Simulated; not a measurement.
**Chromium, dhcp under r²SCAN: from relaxation to bulk modulus**

What does r²SCAN give for chromium in the dhcp structure? We relax it, solve it on a dense k-mesh, then scale the cell to 7 volumes from 88 to 112 % of the relaxed one and try a fit of the equation of state. The k-meshes are 14×14×4 for the relaxation; 17×17×6 for the dense run; 14×14×5 for the volumes.

Method: DFT r2SCAN, plane waves (500 eV) with PAW, scalar-relativistic; the PAW data stem from PBE, with regenerated cores.

**1. Starting point**

It takes space group P6_3/mmc (No. 194, hexagonal). The conventional cell has a = 2.569 Å, b = 2.569 Å, c = 8.391 Å, α = 90.00°, β = 90.00°, γ = 120.00°. Cr (site symmetry -3m) is surrounded by 12 Cr at 2.57 Å. Around Cr (site symmetry -6m2) lie 12 Cr at 2.57 Å.

Coordinates:

```cif
data_structure
_symmetry_space_group_name_H-M 'P6_3/mmc'
_symmetry_Int_Tables_number 194
_cell_length_a 2.5693
_cell_length_b 2.5693
_cell_length_c 8.3912
_cell_angle_alpha 90.000
_cell_angle_beta 90.000
_cell_angle_gamma 120.000
_cell_volume 47.97
loop_
_atom_site_label
_atom_site_type_symbol
_atom_site_symmetry_multiplicity
_atom_site_Wyckoff_symbol
_atom_site_fract_x
_atom_site_fract_y
_atom_site_fract_z
_atom_site_occupancy
Cr1 Cr 2 a 0.00000 0.00000 0.00000 1
Cr2 Cr 2 c 0.33333 0.66667 0.25000 1
```

Starting moments (μB): +1.5 ×2, -1.5 ×2.

**2. Relaxing cell and atoms**

input.yaml

```yaml
crystal:
  lattice:
    - [2.569259227, 0.0, 0.0]
    - [-1.2846296135, 2.2250437595, 0.0]
    - [0.0, 0.0, 8.3912006354]
  atoms:
    - { symbol: Cr, position: [0.0, 0.0, 0.0], spin: 1.5 }
    - { symbol: Cr, position: [0.0, 0.0, 0.5], spin: 1.5 }
    - { symbol: Cr, position: [0.3333333333, 0.6666666667, 0.25], spin: -1.5 }
    - { symbol: Cr, position: [0.6666666667, 0.3333333333, 0.75], spin: -1.5 }
hamiltonian:
  xc: r2scan
  pseudopotentials:
    kind: paw
    paw:
      Cr: "pseudopotentials/Cr.paw"
basis:
  ecutwfc: 500
  fft_grid_basis: typed
kpoints:
  mp_grid: { grid: [14, 14, 4], shift: [0, 0, 0] }
magnetization:
  spin_polarized: true
scf:
  occupations: { method: fermi_dirac, width: 0.05 }
relax:
  max_steps: 60
  f_tol: 0.01
  cell: {}
```

Run with:

```sh
$ dft run input.yaml --threads 1 --pin off --max-ram 3584MiB --backend cpu --events-out ev --progress --plain --runs-dir out
```

What it wrote:

```text
Engine: dft, x86_64-unknown-linux-gnu
Pseudopotentials: kind: paw
Pseudopotential: Cr, paw, valence charge 14, recommended cutoff 500 eV (meta_gga), <dir>
Functional definition: r2SCAN
  parameter k0 = 0.174
  parameter k1 = 0.065
  parameter a1 = 4.9479
  exchange = r2scan_x(k0 = k0, k1 = k1, a1 = a1)
  correlation = r2scan_c
Crystal: 4 atoms, lattice volume = 47.970 Å³
Basis set: ecut = 500 eV, 1231 PW (Γ), exchange–correlation on 80×80×256 points (64 copies of the dense FFT grid, shifted against one another)
Bands: 38, of which v1, the nominal top of the filled ones, is band 28 counted from 1 (27 counted from 0)
Symmetry: 24 space group operations
Space group: P63/mmc (ITA 194), of the structure as read, at distance tolerance 3.6e-5 Å
Magnetic group: BNS 194.263 (UNI 1493), of the structure as read, at distance tolerance 3.6e-5 Å
k-points: 72 of 784
Non-local potential: Cr, projectors of the file, l = 0: 3, l = 1: 2, l = 2: 3, l = 3: 1
PAW form: soft (Blöchl's): semilocal exchange-correlation on the pseudo side does not see the compensation charge
PAW frozen core: Cr, regenerated for the run's functional (the file was generated under x = pbe(κ = 0.804, μ = 0.2195149727645171), c = pbe(β = 0.06672455060314922))
PAW one-centre angular grid: Cr, 590 points (default); XC on 160 Gauss nodes
Initial density: superposition of atomic densities (chi_scale 0.1, normalization cell)
Starting moments: Σ|m| = 6 μB on 4 of 4 sites
Starting magnetic order: compensated ferrimagnet; no operation exchanges its spin sublattices
Initial wavefunctions: pseudopotential atomic-orbital guess
Functional: x = r2scan, c = r2scan; τ floored in thin density (d = 2e-4 eV/Å³)
SCF iter   1: F=—  HF=-13535.025290 eV  |F-HF|=—  |Δ(HF+E_count)|=         —  Δρ=1.12e-1 (↑1.10e-1 ↓1.12e-1)  dr2=1.88e1  dr2_τ=7.22e-2  dr2_m=2.31e-1  M=0.052 μB ∫|m|=4.493 μB  β_m=0.30  ethr=3.10e-3  ⟨swp⟩=3.4  Hψ=16504  notcnv=0  defer=15
Mixer restart at iter 1: flushing history
preconditioner: auto → none  [metal: Δε(μ)=0.006 eV  Ē_g=5.118 eV  σ=0.050 eV  W_gap=0.03  n_scr=6 (ndim 8)  ℏωp=26.3 eV  f_vac=0.000  D(μ)=5.65/eV (n_scr^D=66)  sad-step TF]
SCF iter   2: F=—  HF=-13528.983031 eV  |F-HF|=—  |Δ(HF+E_count)|=    6.04e0  Δρ=5.89e-2 (↑5.66e-2 ↓5.89e-2)  dr2=5.57e0  dr2_τ=5.74e-2  dr2_m=3.09e-2  M=0.077 μB ∫|m|=4.728 μB  β_m=0.30  ethr=3.10e-3  ⟨swp⟩=2.1  Hψ=11270  notcnv=0  defer=278  κ⁻¹=1.0e0(r=1)
SCF iter   3: F=—  HF=-13527.760301 eV  |F-HF|=—  |Δ(HF+E_count)|=    1.22e0  Δρ=1.75e-2 (↑1.74e-2 ↓1.75e-2)  dr2=2.95e-1  dr2_τ=8.54e-3  dr2_m=1.08e-2  M=0.119 μB ∫|m|=4.853 μB  β_m=0.31  ethr=3.10e-3  ⟨swp⟩=2.3  Hψ=10685  notcnv=0  defer=258  κ⁻¹=1.5e-2(r=2)
SCF iter   4: F=—  HF=-13527.758886 eV  |F-HF|=—  |Δ(HF+E_count)|=         —  Δρ=1.46e-2 (↑1.46e-2 ↓1.07e-2)  dr2=5.19e-2  dr2_τ=4.53e-3  dr2_m=3.21e-2  M=0.347 μB ∫|m|=4.970 μB  β_m=0.30  ethr=5.26e-4  ⟨swp⟩=2.4  Hψ=9264  notcnv=0  defer=228
Mixer restart at iter 4: flushing history
SCF iter   5: F=—  HF=-13527.827291 eV  |F-HF|=—  |Δ(HF+E_count)|=         —  Δρ=2.11e-2 (↑2.11e-2 ↓1.93e-2)  dr2=3.11e-2  dr2_τ=5.83e-3  dr2_m=1.61e-1  M=1.007 μB ∫|m|=4.924 μB  β_m=1.00  ethr=9.27e-5  ⟨swp⟩=2.0  Hψ=8245  notcnv=0  defer=228
Mixer restart at iter 5: flushing history
SCF iter   6: F=—  HF=-13527.838713 eV  |F-HF|=—  |Δ(HF+E_count)|=   1.14e-2  Δρ=6.82e-3 (↑6.82e-3 ↓5.62e-3)  dr2=2.00e-2  dr2_τ=5.58e-4  dr2_m=1.22e-2  M=1.158 μB ∫|m|=5.035 μB  β_m=1.00  ethr=8.93e-5  ⟨swp⟩=2.3  Hψ=10826  notcnv=0  defer=228
SCF iter   7: F=—  HF=-13527.843430 eV  |F-HF|=—  |Δ(HF+E_count)|=   4.72e-3  Δρ=6.02e-3 (↑6.02e-3 ↓3.62e-3)  dr2=9.63e-3  dr2_τ=3.71e-4  dr2_m=8.93e-3  M=1.337 μB ∫|m|=5.069 μB  β_m=1.00  ethr=3.57e-5  ⟨swp⟩=2.2  Hψ=8799  notcnv=0  defer=223  κ⁻¹=1.0e0(r=1)
SCF iter   8: F=—  HF=-13527.911337 eV  |F-HF|=—  |Δ(HF+E_count)|=         —  Δρ=1.69e-2 (↑1.69e-2 ↓1.36e-2)  dr2=9.16e-3  dr2_τ=3.46e-3  dr2_m=9.80e-2  M=1.923 μB ∫|m|=5.264 μB  β_m=1.00  ethr=1.72e-5  ⟨swp⟩=2.1  Hψ=8076  notcnv=0  defer=220
Mixer restart at iter 8: flushing history
[... 31 lines left out ...]
SCF iter  39: F=—  HF=-13527.888369 eV  |F-HF|=—  |Δ(HF+E_count)|=   3.88e-7  Δρ=5.24e-6 (↑5.24e-6 ↓4.53e-6)  dr2=7.33e-9  dr2_τ=4.11e-10  dr2_m=3.82e-9  M=0.042 μB ∫|m|=8.370 μB  β_m=1.00  ethr=4.86e-11  ⟨swp⟩=2.1  Hψ=9750  notcnv=0  defer=237  κ⁻¹=1.0e-5(r=8)
SCF iter  40: F=-13527.888369 eV  HF=-13527.888369 eV  |F-HF|=4.61e-8  |Δ(HF+E_count)|=   1.08e-7  Δρ=5.27e-6 (↑5.27e-6 ↓4.85e-6)  dr2=7.05e-8  dr2_τ=3.61e-10  dr2_m=1.12e-9  M=0.041 μB ∫|m|=8.371 μB  ethr=1.31e-11  ⟨swp⟩=1.0  Hψ=16690  notcnv=0
SCF 1 converged in 40 iterations: F = -13527.888369 eV  dr2 = 7.05e-8
relax step   1: F+E_penalty+E_count = -13527.88836869 eV  Δ(F+E_penalty+E_count) = +0.000e0 eV  max|allowed force component| = 1.434e-16 eV/Å  Δτ_max = 0.0000 Å  P = +13.715 GPa  Ω = 47.970 Å³  (40 SCF iters, dr2 threshold 1.00e-7 eV, accepted)
[... 24 lines left out ...]
relax step   2: F+E_penalty+E_count = -13528.46723118 eV  Δ(F+E_penalty+E_count) = -5.789e-1 eV  max|allowed force component| = 3.701e-17 eV/Å  Δτ_max = 0.0000 Å  P = +10.027 GPa  Ω = 50.426 Å³  energy of the carried Pulay correction = -1.422e-3 eV  (14 SCF iters, dr2 threshold 4.00e-7 eV, accepted)
[... 64 lines left out ...]
relax step   5: F+E_penalty+E_count = -13528.81791508 eV  Δ(F+E_penalty+E_count) = -1.636e-3 eV  max|allowed force component| = 3.146e-16 eV/Å  Δτ_max = 0.0000 Å  P = +0.188 GPa  Ω = 56.653 Å³  energy of the carried Pulay correction = -4.714e-3 eV  (11 SCF iters, dr2 threshold 4.00e-7 eV, accepted)
[... 69 lines left out ...]
relax step   9: F+E_penalty+E_count = -13528.82626551 eV  Δ(F+E_penalty+E_count) = -3.133e-5 eV  max|allowed force component| = 4.996e-16 eV/Å  Δτ_max = 0.0000 Å  P = +0.009 GPa  Ω = 56.917 Å³  stress off target by 1.38e-2 GPa  SCF on the basis re-selected at this cell (its energy is not comparable with the rows above)  (10 SCF iters)
[... 1 line left out ...]
SCF converged after 10 iterations
Stability not checked: this state was not tested for a lower state beside it, because the mixer in use, unlike msr1, does not test its closes by its own steps (another_mixer; see scf.mixing.algorithm and scf.lower_state_search)
Magnetization: -0.3742 μB (27.8129 up, 28.1871 down)
Absolute magnetization: 12.4974 μB (∫|ρ↑−ρ↓|, with the PAW one-centre terms)
Spin contamination: 5.2291 ħ² per cell (⟨S²⟩ above its minimum at these occupations)
Per-site moments (μB) at R_I (Å): [(2.777815046766112, 1.0681363269948168), (2.7778150467661087, 1.0681363269948168), (-2.941477331934216, 1.0681363269948168), (-2.9414773319342156, 1.0681363269948168)]
Free energy (F): -13528.826266 eV
Harris-Foulkes:  -13528.826266 eV  (|F-HF|=3.64e-12)
Internal energy: -13528.797080 eV  (E = F + TS)
E sigma→0 (E₀):  -13528.811673 eV
Entropy (-TS):   -0.029186 eV (-7.296 meV/atom)
Fermi energy:    15.577861 eV
--- Per-component energies (eV) ---
  E_band       = -836.595959
  E_kinetic    = 1369.169205
  E_local      = -5520.466480  (includes V_loc(G=0)·N_el)
  E_nonlocal   = 332.834810
  E_hartree    = 2367.232576
  E_xc         = -545.671013
  E_vxc        = -794.667915  (∫ρ·V_xc dr)
  E_paw        = -4824.088090  (= ΣΔE_a)
  E_vpaw       = -1009.026563  (= ΣTr[D̂ρ^β])
  E_aug_tail   = 0.000839  (compensation charges beyond the density's cutoff)
  E_vtau       = 51.094939  (kinetic-family band-sum trace: ∫τ·v_τ [+ j·A + Jᵃ·Aᵃ] dr)
  E_ewald      = -6706.719618
  E_core_change = -1.089309  (= ΣΔE_core)
  E_smearing   = -0.029186  (= −TS)
  E_closure    = -0.000000  (closes the sum)
  Σ components = -13528.826266   (vs F -13528.826266, Δ=0.00e0)
--- Forces (eV/Å), atoms counted from 1 ---
  atom   1  Cr     0.00000000     0.00000000    -0.00000000
  atom   2  Cr     0.00000000     0.00000000     0.00000000
  atom   3  Cr    -0.00000000     0.00000000     0.00000000
  atom   4  Cr     0.00000000    -0.00000000    -0.00000000
  max |Σ_I F_I| component: 3.70e-17 eV/Å
--- Stress (GPa, compression-positive) ---
        0.013752       0.000000       0.000000
        0.000000       0.013752      -0.000000
        0.000000      -0.000000       0.000303
  P = ⅓ Tr σ = 0.0093 GPa (0.093 kbar)
--- Relaxed structure (7 steps of the walk, 7 accepted, 2 SCFs on fresh bases) ---
  F+E_penalty+E_count = -13528.82626551 eV   max|allowed force component| = 4.996e-16 eV/Å   (the final SCF, on the basis selected at the relaxed cell)
  cell:  # Å, volume = 56.9166 Å³
    - [2.8754041434155204, 0.0, 0.0]
    - [-1.4377020717077602, 2.4901730343448736, 0.0]
    - [0.0, 0.0, 7.948957349937283]
  atoms:
    - { symbol: Cr, position: [-1.3791714413626607e-34, 5.680299637302865e-35, 7.650593473129084e-36] }
    - { symbol: Cr, position: [-1.272269947207766e-34, 5.319645692077287e-35, 0.5] }
    - { symbol: Cr, position: [0.33333333333333326, 0.6666666666666665, 0.25] }
    - { symbol: Cr, position: [0.6666666666666665, 0.33333333333333326, 0.7500000000000001] }
```

Run time: 11 min. Hardware: 1 thread of Intel Xeon Platinum 8259CL at 2.50GHz (Skylake/Cascade Lake), shared host; peak memory 0.86 GiB.

The walk, from the log:

| step | energy change (meV/atom) | largest force (eV/Å) | pressure (GPa) | volume (Å³/atom) |
| --- | --- | --- | --- | --- |
| 1 | 0.00 | 0.0000 | 13.71 | 11.993 |
| 2 | -144.72 | 0.0000 | 10.03 | 12.607 |
| 3 | -220.39 | 0.0000 | 3.09 | 13.564 |
| 4 | -231.98 | 0.0000 | 0.77 | 14.015 |
| 5 | -232.39 | 0.0000 | 0.19 | 14.163 |
| 6 | -232.40 | 0.0000 | 0.01 | 14.214 |
| 7 | -234.47 | 0.0000 | 0.05 | 14.214 |
| 8 | -234.47 | 0.0000 | 0.01 | 14.229 |
| 9 | -234.47 | 0.0000 | 0.01 | 14.229 |

Steps that repeat a cell are solved on a basis chosen anew, so their changes of energy are no gain of the relaxation.

The cell of the run, before and after:

|  | before | after | change |
| --- | --- | --- | --- |
| a (Å) | 2.569 | 2.875 | +11.9 % |
| b (Å) | 2.569 | 2.875 | +11.9 % |
| c (Å) | 8.391 | 7.949 | -5.3 % |
| volume (Å³/atom) | 11.993 | 14.229 | +18.7 % |
| shortest distance (Å) | 2.569 | 2.589 | +0.8 % |
| space group (spins left aside) | P6_3/mmc | P6_3/mmc | same |

**3. The energy on a finer k-mesh**

input.yaml

```yaml
crystal:
  lattice:
    - [2.8754041434, 0.0, 0.0]
    - [-1.4377020717, 2.4901730343, 0.0]
    - [0.0, 0.0, 7.9489573499]
  atoms:
    - { symbol: Cr, position: [1.0, 0.0, 0.0], spin: 2.778 }
    - { symbol: Cr, position: [1.0, 0.0, 0.5], spin: 2.778 }
    - { symbol: Cr, position: [0.3333333333, 0.6666666667, 0.25], spin: -2.941 }
    - { symbol: Cr, position: [0.6666666667, 0.3333333333, 0.75], spin: -2.941 }
hamiltonian:
  xc: r2scan
  pseudopotentials:
    kind: paw
    paw:
      Cr: "pseudopotentials/Cr.paw"
basis:
  ecutwfc: 500
  fft_grid_basis: typed
kpoints:
  mp_grid: { grid: [17, 17, 6], shift: [0, 0, 0] }
magnetization:
  spin_polarized: true
scf:
  occupations: { method: fermi_dirac, width: 0.05 }
```

Run with:

```sh
$ dft run input.yaml --threads 1 --pin off --max-ram 3584MiB --backend cpu --events-out ev --progress --plain --runs-dir out
```

What it wrote (excerpt; [...] marks lines left out):

```text
[...]
[... 3 set-up lines as earlier in the session ...]
[...]
Crystal: 4 atoms, lattice volume = 56.917 Å³
Basis set: ecut = 500 eV, 1433 PW (Γ), exchange–correlation on 96×96×240 points (64 copies of the dense FFT grid, shifted against one another)
[...]
Absolute magnetization: 12.5028 μB (∫|ρ↑−ρ↓|, with the PAW one-centre terms)
Spin contamination: 5.2253 ħ² per cell (⟨S²⟩ above its minimum at these occupations)
Per-site moments (μB) at R_I (Å): [(2.7765757157080606, 1.0681363269867254), (2.77657571570806, 1.0681363269867257), (-2.943945247271097, 1.0681363269867257), (-2.9439452472710963, 1.0681363269867254)]
Free energy (F): -13528.816961 eV
[...]
E sigma→0 (E₀):  -13528.799262 eV
Entropy (-TS):   -0.035398 eV (-8.850 meV/atom)
Fermi energy:    15.568213 eV
[...]
```

It took 2.9 min on 1 thread of Intel Xeon Platinum 8259CL at 2.50GHz (Skylake/Cascade Lake), shared host; peak memory 1.1 GiB.

[end of part 1 of 3]
